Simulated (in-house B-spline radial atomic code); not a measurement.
# Tb⁴⁸⁺: ionisation energy by several methods

How far do functionals differ on the ionisation energy of Tb⁴⁸⁺? Each run solves Tb⁴⁸⁺ and then the next ion ([Ne] 3s2 3p4).

The numbers are computed with in-house B-spline radial atomic code version 1 (non-relativistic, several functionals, spin-polarised, exact exchange averaged over the configuration; spherical all-electron atom at the radial basis limit), except any that are marked as measured or tabulated.

## 1. Starting point

```
element       : terbium (Z = 65)
charge        : +48
electrons     : 17
configuration : [Ne] 3s2 3p5
nucleus       : point
```

The outer shells:

[Ne] 3s2 3p5
```
[Ne] core
3s [↑↓]
3p [↑↓][↑↓][↑ ]
```

Where spins are not typed, each open shell is filled with up spins first.

## 2. HSE06, a range-separated hybrid

Input settings:

```ini
Z = 65
electrons = 17.0
configuration = [Ne] 3s2 3p5
hamiltonian = nr
method = hse06
spin_polarised = True
exact_exchange = averaged over the configuration
```

Run with:

```bash
> python run_scf.py task.json out
```

task.json lists these runs, among others, and the program works through them in turn.

The program writes no log. Results of the run, from its result record (rounded, main fields):

```text
status: converged
scf [iteration, energy, orbital gradient]:
  - [1, -9017.23346791, 11.1]
  - [2, -9064.75570256, 0.635]
  - [3, -9064.95035179, 0.296]
  - [4, -9064.99240216, 0.138]
  - [5, -9065.0038975, 0.0097]
  - [6, -9065.00395764, 1.37e-05]
  - [7, -9065.00395764, 2.76e-07]
energy [hartree]: {"total": -9065.00395764, "kinetic": 9064.21507037, "nuclear": -19108.1367807, "coulomb": 1114.63100332, "exact_exchange": -33.181215484, "xc": -102.532035122}
orbitals [hartree, bohr; first row names the columns]:
  - ["name", "occ", "eps", "<r>", "<r^2>", "<1/r>", "r_max", "density_at_nucleus", "spin_orbit_zeta"]
  - ["1s up", 1.0, -1907.6318, 0.023331, 0.00072756, 64.465, 0.015471, 86015.0, "-"]
  - ["1s down", 1.0, -1907.5012, 0.023329, 0.00072749, 64.468, 0.015471, 86022.0, "-"]
  - ["2s up", 1.0, -399.16156, 0.098036, 0.011248, 15.192, 0.084204, 9529.6, "-"]
  - ["2s down", 1.0, -399.07844, 0.098014, 0.011242, 15.193, 0.084208, 9529.8, "-"]
  - ["2p up", 3.0, -386.57292, 0.083086, 0.0083427, 15.168, 0.065546, "-", 16.083]
  - ["2p down", 3.0, -386.43163, 0.083112, 0.0083477, 15.163, 0.065572, "-", 16.07]
  - ["3s up", 1.0, -158.17793, 0.23449, 0.062425, 6.2774, 0.22276, 2431.4, "-"]
  - ["3s down", 1.0, -157.75465, 0.23468, 0.062527, 6.2693, 0.22283, 2423.9, "-"]
  - ["3p up", 3.0, -153.21491, 0.22239, 0.056926, 6.2229, 0.20928, "-", 4.0296]
  - ["3p down", 2.0, -152.89295, 0.22248, 0.056984, 6.2229, 0.20932, "-", 4.0326]
sum_r [bohr^k]: {"-1": 293.9713, "1": 2.322617, "2": 0.483715}
density_at_nucleus [bohr^-3]: 195952.2
spin_density_at_nucleus [bohr^-3]: -0.2016
mass_velocity [hartree]: -1478.73
darwin [hartree]: 1065.403
ionisation_energy [hartree]: 154.257414
```

Wall time 0.16 s (1 thread, shared host).

The run also solves the next ion with the same method; the record keeps the difference, ionisation_energy.

## 3. M06-2X, a global hybrid

Settings: those of step 2 with these lines changed.

```diff
@@ -4,3 +4,3 @@
 hamiltonian = nr
-method = hse06
+method = m062x
 spin_polarised = True
```

From the record:

```text
status: converged
iterations: 7
energy [hartree]: {"total": -9065.74433263, "kinetic": 9064.68647903, "nuclear": -19108.8326325, "coulomb": 1114.27425062, "exact_exchange": -72.2122263169, "xc": -63.6602034506}
orbitals [hartree, bohr; first row names the columns]:
  - ["name", "occ", "eps", "<r>"]
  - ["1s up", 1.0, -1911.7552, 0.023342]
  - ["1s down", 1.0, -1911.5842, 0.023341]
  - ["2s up", 1.0, -400.4504, 0.098052]
  - ["2s down", 1.0, -400.32468, 0.098011]
  - ["2p up", 3.0, -388.02841, 0.083001]
  - ["2p down", 3.0, -387.85974, 0.083041]
  - ["3s up", 1.0, -158.73945, 0.23458]
  - ["3s down", 1.0, -158.24848, 0.23481]
  - ["3p up", 3.0, -153.72554, 0.22235]
  - ["3p down", 2.0, -153.44263, 0.22245]
sum_r [bohr^k]: {"-1": 293.982, "1": 2.322193, "2": 0.4835745}
ionisation_energy [hartree]: 154.293963
```

It took 0.23 s on 1 thread, shared host.

Meta-GGA runs start from a PBE run whose iterations are not counted.

## 4. CAM-B3LYP, a range-separated hybrid

Settings: those of step 3 with these lines changed.

```diff
@@ -4,3 +4,3 @@
 hamiltonian = nr
-method = m062x
+method = camb3lyp
 spin_polarised = True
```

From the record:

```text
status: converged
iterations: 7
energy [hartree]: {"total": -9065.68832584, "kinetic": 9064.86762411, "nuclear": -19108.8816096, "coulomb": 1114.74880879, "exact_exchange": -26.7758365501, "xc": -109.647312627}
orbitals [hartree, bohr; first row names the columns]:
  - ["name", "occ", "eps", "<r>"]
  - ["1s up", 1.0, -1906.8535, 0.023331]
  - ["1s down", 1.0, -1906.7266, 0.02333]
  - ["2s up", 1.0, -398.90866, 0.098059]
  - ["2s down", 1.0, -398.821, 0.098037]
  - ["2p up", 3.0, -386.4039, 0.083095]
  - ["2p down", 3.0, -386.26761, 0.083113]
  - ["3s up", 1.0, -158.10648, 0.23451]
  - ["3s down", 1.0, -157.71646, 0.23467]
  - ["3p up", 3.0, -153.21709, 0.22233]
  - ["3p down", 2.0, -152.90139, 0.22241]
sum_r [bohr^k]: {"-1": 293.9828, "1": 2.322387, "2": 0.4836286}
ionisation_energy [hartree]: 154.277635
```

Wall time 0.16 s (1 thread, shared host).

## 5. Results

| method | rung | total energy (hartree) | ΔSCF (eV) | −ε highest (eV) | ΔSCF less tabulated (eV) |
| --- | --- | --- | --- | --- | --- |
| M06-2X | global hybrid | -9065.7443 | 4198.55 | 4175.39 (3p down) | -43.45 |
| HSE06 | range-separated hybrid | -9065.0040 | 4197.56 | 4160.43 (3p down) | -44.44 |
| CAM-B3LYP | range-separated hybrid | -9065.6883 | 4198.11 | 4160.66 (3p down) | -43.89 |

**Reading.** Tables give 4242 ± 4 eV (tabulated theoretical; NIST Atomic Spectra Database) for the ionisation energy. M06-2X misses by -43.45 eV, the least, and HSE06 by -44.44 eV (1.0 %), the most. All methods miss on the same side by much the same amount, which points to something that they share. These runs lack relativity altogether, which can outweigh the gaps between the methods, so the nearest may be so by luck. These runs leave out relativity, which matters at this nuclear charge. Open shells are averaged (over orientations, and over spins where the run is restricted), while tables refer to the lowest levels.

What each method cost (CPU seconds, one thread, shared host; runs marked * also made radial tables):

| method | CPU time | miss (eV) |
| --- | --- | --- |
| HSE06 | 0.16 s | -44.44 |
| CAM-B3LYP | 0.16 s | -43.89 |
| M06-2X | 0.23 s | -43.45 |
